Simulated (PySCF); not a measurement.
# triplet GeHBr at 6 levels

Wanted: a comparison of 6 runs (UM06-2X/STO-6G, NEVPT2(4,4)/STO-6G, UCCSDT/STO-6G, UCISD/STO-6G, ROCCSD(T)/STO-6G, FCI/STO-6G) of triplet GeHBr. 

Program for the calculation: PySCF 2.14.0.

12 further runs of the same task are left out: 3 that didn't finish, 9 set aside as unsound or not needed.

### Step 1. The system as given

GeHBr has 3 atoms, charge 0, and is taken as a triplet. As SMILES of the parent species, `[GeH][Br]`. The shape is that of a PBE0-D4/def2-TZVP optimisation. That shape belongs to the parent species and isn't relaxed for this state.

Bond lengths: Ge1–Br2 2.339 Å, Ge1–H3 1.598 Å. Angles: Br2–Ge1–H3 93.3°.

### Step 2. A single-point energy at UM06-2X/STO-6G (run 1)

The input, calc.py:

```python
from pyscf import gto, dft

mol = gto.M(
    atom='''
Ge     0.679168    -1.624975     0.177634
Br     1.272920     2.678120     0.993807
H     -1.972874    -1.175788    -1.196575
''',
    max_memory=1860,
    charge=0,
    unit='bohr',
    basis='sto-6g',
    spin=2,
    verbose=3,
)

calc0 = dft.UKS(mol, xc='m06-2x')
calc0.conv_tol = 1e-10
calc0.grids.level = 5
calc0.kernel()
if not calc0.converged:
    calc0 = calc0.newton().run(calc0.mo_coeff, calc0.mo_occ)

e_final = calc0.e_tot
print('Final energy', e_final)
```

Started as:

```sh
$ OMP_NUM_THREADS=1 python calc.py
```

Log:

```text
WARN: HOMO -0.412870352118111 >= LUMO -0.547210873515751

converged SCF energy = -4627.08596004535  <S^2> = 2.0035342  2S+1 = 3.0023552
Final energy -4627.085960045345
```

Run time: 16 s. Hardware: 1 thread of Arm Neoverse V1, shared host; peak memory 0.27 GiB.

### Step 3. A single-point energy at NEVPT2(4,4)/STO-6G (run 2)

The input, job.py:

```python
import numpy
from pyscf import gto, scf, mp, mcscf, mrpt

mol = gto.M(
    atom=[
    ('Ge', (0.359400, -0.859900, 0.094000)),
    ('Br', (0.673600, 1.417200, 0.525900)),
    ('H', (-1.044000, -0.622200, -0.633200)),
],
    spin=2,
    max_memory=1860,
    basis='sto-6g',
    verbose=3,
)

mf = mol.ROHF()
mf.conv_tol = 1e-10
mf.kernel()
if not mf.converged:
    mf = mf.newton().run(mf.mo_coeff, mf.mo_occ)

pt = mp.MP2(scf.addons.convert_to_uhf(mf)).run()
noons, natorbs = mcscf.addons.make_natural_orbitals(pt)
print('natural occupations', numpy.round(noons[:40], 4))
cas = mcscf.CASSCF(mf, 4, 4)
cas.fix_spin_(ss=2.0)
cas.natorb = True
cas.kernel(natorbs)
e_pt2 = mrpt.NEVPT(cas).kernel()
e_final = cas.e_tot + e_pt2
print('E = %.10f Eh' % e_final)
```

Started as:

```sh
$ OMP_NUM_THREADS=1 python job.py
```

Log:

```text
converged SCF energy = -4624.44065924273
E(UMP2) = -4624.46536679411  E_corr = -0.0247075513749204
E(SCS-UMP2) = -4624.46850707631  E_corr = -0.0278478335710593
natural occupations [2.     2.     2.     2.     2.     2.     2.     2.     2.     2.
 2.     2.     2.     2.     2.     2.     2.     2.     2.     2.
 2.     2.     2.     1.9999 1.9999 1.9999 1.9998 1.9997 1.9995 1.9985
 1.9982 1.9911 1.9852 1.0026 1.0012 0.0128 0.0117]
CASSCF energy = -4624.46003466137
CASCI E = -4624.46003466137  E(CI) = -3.59633176836815  S^2 = 2.0000000
Sr    (-1)',   E = -0.00038665328988
Si    (+1)',   E = -0.00088995231065
Sijrs (0)  ,   E = -0.00469917746319
Sijr  (+1) ,   E = -0.00366928827245
Srsi  (-1) ,   E = -0.00030295857618
Srs   (-2) ,   E = -0.00055380080232
Sij   (+2) ,   E = -0.00079056030871
Sir   (0)' ,   E = -0.00207345352105
Nevpt2 Energy = -0.013365844544430
E = -4624.4734005059 Eh
```

Wall time 3 s (1 thread of Arm Neoverse V1, shared host); peak memory 0.13 GiB.

Run 3 isn't shown in full; the table further down has it.

### Step 4. A single-point energy at UCISD/STO-6G (run 4)

The input, run.py:

```python
from pyscf import gto, scf, ci

mol = gto.M(
    atom='''
Ge     0.679168    -1.624975     0.177634
Br     1.272920     2.678120     0.993807
H     -1.972874    -1.175788    -1.196575
''',
    spin=2,
    max_memory=1860,
    verbose=3,
    basis='sto-6g',
    charge=0,
    unit='bohr',
)

mf = scf.UHF(mol)
mf.conv_tol = 1e-10
mf.kernel()
if not mf.converged:
    mf = mf.newton().run(mf.mo_coeff, mf.mo_occ)

cisd = ci.CISD(mf, frozen=18)
cisd.kernel()
energy = cisd.e_tot
print('E(%s) = %.9f' % ('CISD', energy))
```

Started as:

```sh
$ OMP_NUM_THREADS=1 python run.py
```

Log:

```text
WARN: HOMO -0.34073341530653 >= LUMO -0.519969749787616

converged SCF energy = -4624.44139856708  <S^2> = 2.0050609  2S+1 = 3.003372
E(UCISD) = -4624.478647366433  E_corr = -0.0372487993507598
E(CISD) = -4624.478647366
```

Run time: 2.4 s. Hardware: 1 thread of Arm Neoverse V1, shared host; peak memory 0.11 GiB.

Run 5 isn't shown in full; the table further down has it.

### Step 5. The energy at FCI/STO-6G (run 6)

The input, input.xyz:

```xyz
3

Ge     0.359400    -0.859900     0.094000
Br     0.673600     1.417200     0.525900
H     -1.044000    -0.622200    -0.633200
```

The input, run.py:

```python
from pyscf import gto, scf, mcscf

mol = gto.M(
    atom='input.xyz',
    verbose=4,
    max_memory=1860,
    basis='sto-6g',
    spin=2,
)

mf = scf.ROHF(mol)
mf.conv_tol = 1e-10
mf.kernel()
if not mf.converged:
    mf = mf.newton().run(mf.mo_coeff, mf.mo_occ)

cas = mcscf.CASCI(mf, mf.mo_coeff.shape[-1] - 18, (mol.nelec[0] - 18, mol.nelec[1] - 18))  # full CI above the frozen core
cas.fix_spin_(ss=2.0)
cas.kernel()
e_tot = cas.e_tot
print('Final energy', e_tot)
```

Started as:

```sh
$ OMP_NUM_THREADS=1 python run.py
```

Log:

```text
PySCF version 2.14.0

[INPUT] num. atoms = 3
[INPUT] num. electrons = 68
[INPUT] charge = 0
[INPUT] spin (= nelec alpha-beta = 2S) = 2
[INPUT] symmetry False subgroup None
[INPUT] Mole.unit = angstrom
[INPUT] Symbol           X                Y                Z      unit          X                Y                Z       unit  Magmom
[INPUT]  1 Ge     0.359400000000  -0.859900000000   0.094000000000 AA    0.679167569169  -1.624975494513   0.177634255709 Bohr   0.0
[INPUT]  2 Br     0.673600000000   1.417200000000   0.525900000000 AA    1.272919517507   2.678119863734   0.993806968909 Bohr   0.0
[INPUT]  3 H     -1.044000000000  -0.622200000000  -0.633200000000 AA   -1.972874074046  -1.175787594704  -1.196574582075 Bohr   0.0

nuclear repulsion = 270.365367795321
number of shells = 17
number of NR pGTOs = 222
number of NR cGTOs = 37
basis = sto-6g
ecp = {}

******** <class 'pyscf.scf.rohf.ROHF'> ********
method = ROHF
initial guess = minao
damping factor = 0
level_shift factor = 0
DIIS = <class 'pyscf.scf.diis.CDIIS'>
diis_start_cycle = 1
diis_space = 8
diis_damp = 0
SCF conv_tol = 1e-10
SCF conv_tol_grad = None
SCF max_cycles = 50
direct_scf = True
direct_scf_tol = 1e-13
num. doubly occ = 33  num. singly occ = 2
Set gradient conv threshold to 1e-05
init E= -4618.86992930849
  HOMO = -0.340733417085463  LUMO = -0.18427020206439  gap/eV = 4.25758
cycle= 1 E= -4624.37737011702  delta_E= -5.51  |g|=  0.3  |ddm|= 1.61
  HOMO = 0.00877504886030644  LUMO = 0.339203038493144  gap/eV = 8.99140
cycle= 2 E= -4624.43331822727  delta_E= -0.0559  |g|= 0.052  |ddm|= 0.591
  HOMO = 0.0153068080062295  LUMO = 0.333260739890072  gap/eV = 8.65197
cycle= 3 E= -4624.43939415102  delta_E= -0.00608  |g|= 0.0257  |ddm|= 0.221
  HOMO = 0.00832238555765569  LUMO = 0.332142799637547  gap/eV = 8.81160
cycle= 4 E= -4624.44054774401  delta_E= -0.00115  |g|= 0.00657  |ddm|= 0.0916
  HOMO = 0.0131313557415509  LUMO = 0.333739703391805  gap/eV = 8.72420
cycle= 5 E= -4624.44065434926  delta_E= -0.000107  |g|= 0.00203  |ddm|= 0.0366
  HOMO = 0.0126794279031015  LUMO = 0.333468633626469  gap/eV = 8.72912
cycle= 6 E= -4624.44065875397  delta_E= -4.4e-06  |g|= 0.000508  |ddm|= 0.00585
  HOMO = 0.0126741088555221  LUMO = 0.333496349877977  gap/eV = 8.73002
cycle= 7 E= -4624.44065921483  delta_E= -4.61e-07  |g|= 0.000133  |ddm|= 0.00225
  HOMO = 0.0126747177835147  LUMO = 0.333498706332121  gap/eV = 8.73007
cycle= 8 E= -4624.44065924218  delta_E= -2.74e-08  |g|= 1.74e-05  |ddm|= 0.00048
  HOMO = 0.0126722558787634  LUMO = 0.333496886716575  gap/eV = 8.73008
cycle= 9 E= -4624.44065924268  delta_E= -5.05e-10  |g|= 4.78e-06  |ddm|= 5.88e-05
  HOMO = 0.0126716649743514  LUMO = 0.333497337281474  gap/eV = 8.73011
cycle= 10 E= -4624.44065924273  delta_E= -4.46e-11  |g|= 1.08e-06  |ddm|= 1.64e-05
  HOMO = 0.0126716863764786  LUMO = 0.333497386724145  gap/eV = 8.73011
Extra cycle  E= -4624.44065924273  delta_E= -5.46e-12  |g|= 4.7e-07  |ddm|= 2.75e-06
converged SCF energy = -4624.44065924273

******** <class 'pyscf.mcscf.casci.CASCI'> ********
CAS (17e+15e, 19o), ncore = 18, nvir = 0
natorb = False
canonicalization = True
sorting_mo_energy = False
******** <class 'pyscf.fci.addons.SpinPenaltyFCISolver'> ********
max. cycles = 200
conv_tol = 1e-08
davidson only = True
linear dependence = 1e-12
level shift = 0.001
max iter space = 12
nroots = 1
pspace_size = 400
spin = None
Density matrix diagonal elements [1.99999403 1.99999862 1.99999892 1.99999993 1.99999992 1.99740827
 1.99930236 1.9976211  1.99993396 1.99994023 1.99903385 1.97520455
 1.9662711  1.99637081 1.98626792 1.01210563 1.00326644 0.032648
 0.03463436]
CASCI converged
CASCI E = -4624.48007544497  E(CI) = -303.611692780487  S^2 = 2.0000000
Final energy -4624.480075444969
```

It took 69 s on 1 thread of Arm Neoverse V1, shared host; peak memory 0.27 GiB.

### Step 6. The series

```
run               level  integration grid      active selection   energy (Eh)  dipole moment (D) of the reference   ⟨S²⟩  wall time
  1      UM06-2X/STO-6G                 5                     –  -4627.085960                                2.36  2.004       16 s
  2  NEVPT2(4,4)/STO-6G                 –  mp2 natural orbitals  -4624.473401                                3.37      –        3 s
  3       UCCSDT/STO-6G                 –                     –  -4624.480093                                3.35  2.005      6.3 s
  4        UCISD/STO-6G                 –                     –  -4624.478647                                3.35  2.005      2.4 s
  5    ROCCSD(T)/STO-6G                 –                     –  -4624.479754                                3.37  2.000      2.6 s
  6          FCI/STO-6G                 –                     –  -4624.480075                                3.37      –       69 s
```

### Step 7. What came out

| quantity | value |
| --- | --- |
| run 6: total energy | -4624.48008 Eh |
| run 6: dipole moment (Hartree–Fock density) | 3.37 D |
| run 6: correlation energy (18 core orbitals frozen) | -39.4 mEh |

What this shows: Against full CI in this basis: UCCSDT -0.0 mEh; UCISD +1.4 mEh; ROCCSD(T) +0.3 mEh. In runs 1, 2, 3, 4, 5, 6 the basis is minimal, so the values are rough. All runs together took 99 s, the longest 69 s.
